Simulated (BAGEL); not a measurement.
# HF/3-21G (density fitting with qzvpp-jkfit) run of SiH2BrClO (SMILES O[SiH](Cl)Br)

Aim: the vertical singlet–triplet gap of SiH2BrClO at HF/3-21G (density fitting with qzvpp-jkfit), from 2 runs. 

The calculation is run with BAGEL 1.2.2.

33 further runs of the same task are left out: 3 that didn't finish, 30 set aside as unsound or not needed.

**1. The molecule**

SiH2BrClO: 6 atoms, total charge 0, spin state singlet. SMILES: `O[SiH](Cl)Br`. Geometry: relaxed at PBE0-D4/def2-TZVP. This is one conformer, not always the lowest.

Bond lengths: O1–Si2 1.622 Å, Si2–Cl3 2.042 Å, Si2–Br4 2.209 Å, O1–H5 0.959 Å, Si2–H6 1.468 Å. Angles: O1–Si2–Cl3 111.3°, O1–Si2–Br4 111.1°, Cl3–Si2–Br4 107.7°, O1–Si2–H6 107.3°, Cl3–Si2–H6 109.7°, Br4–Si2–H6 109.8°, Si2–O1–H5 119.2°.

**2. The energy at HF/3-21G (density fitting with qzvpp-jkfit)**

Input file input.json:

```json
{ "bagel" : [

{
  "title" : "molecule",
  "basis" : "3-21g",
  "df_basis" : "qzvpp-jkfit",
  "angstrom" : "true",
  "geometry" : [
    { "atom" : "O", "xyz" : [    0.744800,    1.104600,   -0.213800 ] },
    { "atom" : "Si", "xyz" : [    0.036200,   -0.276800,    0.254900 ] },
    { "atom" : "Cl", "xyz" : [    0.318200,   -1.760100,   -1.119300 ] },
    { "atom" : "Br", "xyz" : [   -2.141300,   -0.005500,    0.511700 ] },
    { "atom" : "H", "xyz" : [    0.440300,    1.539800,   -1.012700 ] },
    { "atom" : "H", "xyz" : [    0.643900,   -0.666000,    1.533000 ] }
  ]
},
{ "title" : "hf", "charge" : 0 },
{ "title" : "print", "file" : "orbitals.molden", "orbitals" : "true" }

]}
```

Started as:

```sh
BAGEL_NUM_THREADS=1 BAGEL input.json > input.out
```

Output:

```text
* using 1 threads per process

  ===============================================================
  ===============================================================

  *** Geometry ***

  { "atom" : "O", "xyz" : [      1.407468,      2.087391,     -0.404023 ] },
  { "atom" : "Si", "xyz" : [      0.068408,     -0.523076,      0.481691 ] },
  { "atom" : "Cl", "xyz" : [      0.601311,     -3.326107,     -2.115170 ] },
  { "atom" : "Br", "xyz" : [     -4.046471,     -0.010393,      0.966973 ] },
  { "atom" : "H", "xyz" : [      0.832046,      2.909800,     -1.913726 ] },
  { "atom" : "H", "xyz" : [      1.216795,     -1.258558,      2.896950 ] },

  Number of auxiliary basis functions:      635

  Since a DF basis is specified, we compute 2- and 3-index integrals:
    o Being stored without compression. Storage requirement is 0.019 GB

  Number of basis functions:       61
  Number of electrons      :       76

    * METHOD: MOLECULE                             0.36

  *** RHF ***

  === Nuclear Repulsion ===
   409.7043590337

      * DIIS with orbital gradients will be used.

  === RHF iteration (3-21g) ===
      0      -3380.33506814          0.01841058           0.11
      1      -3380.43159756          0.01054854           0.10
      2      -3380.46124340          0.00101404           0.11
      3      -3380.46176382          0.00025316           0.10
      4      -3380.46182512          0.00005383           0.10
      5      -3380.46182852          0.00001226           0.10
      6      -3380.46182867          0.00000343           0.10
      7      -3380.46182868          0.00000086           0.10
      8      -3380.46182868          0.00000039           0.11
      9      -3380.46182868          0.00000010           0.11
     10      -3380.46182868          0.00000003           0.10
     11      -3380.46182868          0.00000001           0.10
     12      -3380.46182868          0.00000000           0.11
    * SCF iteration converged.

    * Permanent dipole moment:
           (   -0.115741,    -0.586620,     0.014967) a.u.

    * METHOD: HF                                   1.59

    * METHOD: PRINT                                0.01

  ===============================================================
```

Wall time 2.1 s (1 thread of Arm Neoverse V1, shared host); peak memory 0.13 GiB.

**3. The triplet at the same level**

Input file calc.json:

```json
{ "bagel" : [

{
  "title" : "molecule",
  "basis" : "3-21g",
  "df_basis" : "qzvpp-jkfit",
  "angstrom" : true,
  "geometry" : [
    { "atom" : "O", "xyz" : [    0.744800,    1.104600,   -0.213800 ] },
    { "atom" : "Si", "xyz" : [    0.036200,   -0.276800,    0.254900 ] },
    { "atom" : "Cl", "xyz" : [    0.318200,   -1.760100,   -1.119300 ] },
    { "atom" : "Br", "xyz" : [   -2.141300,   -0.005500,    0.511700 ] },
    { "atom" : "H", "xyz" : [    0.440300,    1.539800,   -1.012700 ] },
    { "atom" : "H", "xyz" : [    0.643900,   -0.666000,    1.533000 ] }
  ]
},
{ "title" : "uhf", "nopen" : 2 },
{ "title" : "print", "file" : "orbitals.molden", "orbitals" : true }

]}
```

Started as:

```sh
BAGEL_NUM_THREADS=1 BAGEL calc.json > calc.out
```

Output:

```text
* using 1 threads per process

  ===============================================================
  ===============================================================

  *** Geometry ***

  { "atom" : "O", "xyz" : [      1.407468,      2.087391,     -0.404023 ] },
  { "atom" : "Si", "xyz" : [      0.068408,     -0.523076,      0.481691 ] },
  { "atom" : "Cl", "xyz" : [      0.601311,     -3.326107,     -2.115170 ] },
  { "atom" : "Br", "xyz" : [     -4.046471,     -0.010393,      0.966973 ] },
  { "atom" : "H", "xyz" : [      0.832046,      2.909800,     -1.913726 ] },
  { "atom" : "H", "xyz" : [      1.216795,     -1.258558,      2.896950 ] },

  Number of auxiliary basis functions:      635

  Since a DF basis is specified, we compute 2- and 3-index integrals:
    o Being stored without compression. Storage requirement is 0.019 GB

  Number of basis functions:       61
  Number of electrons      :       76

    * METHOD: MOLECULE                             0.36

  *** Open-shell HF ***

  === Nuclear Repulsion ===
   409.7043590337

      * DIIS with orbital gradients will be used.

  === UHF iteration (3-21g) ===
      0      -3379.97613099          0.03902280           0.23
      1      -3380.09950478          0.02752074           0.21
      2      -3380.14990990          0.01825180           0.21
      3      -3380.17841340          0.00262257           0.21
      4      -3380.18945973          0.00186395           0.22
      5      -3380.19654734          0.00099602           0.22
      6      -3380.19819851          0.00072716           0.21
      7      -3380.19924592          0.00056094           0.22
      8      -3380.20013926          0.00036748           0.23
      9      -3380.20049422          0.00023269           0.22
[... 46 lines of this table left out ...]
     56      -3380.20217765          0.00000002           0.21
     57      -3380.20217765          0.00000001           0.22
     58      -3380.20217765          0.00000001           0.22
     59      -3380.20217765          0.00000001           0.22
    * SCF iteration converged.

    * S^2 (UHF) is 2.0053

    * Permanent dipole moment:
           (    1.546716,    -1.092702,    -0.471256) a.u.

    * METHOD: UHF                                 13.26

    * METHOD: PRINT                                0.01

  ===============================================================
```

It took 14 s on 1 thread of Arm Neoverse V1, shared host; peak memory 0.13 GiB.

**4. Outcome**

Level: HF/3-21G (density fitting with qzvpp-jkfit).

| quantity | value |
| --- | --- |
| singlet: total energy | -3380.46183 Eh |
| singlet: dipole moment | 1.52 D |
| singlet: HOMO energy | -11.83 eV |
| singlet: LUMO energy | 3.53 eV |
| singlet: HOMO–LUMO gap | 15.35 eV |
| triplet: total energy | -3380.20218 Eh |
| triplet: dipole moment | 4.96 D |
| triplet: ⟨S²⟩ | 2.005 |
| vertical energy of the triplet above the singlet | 7.065 eV |

In words: At this shape the triplet lies 7.07 eV (682 kJ/mol) above the singlet.
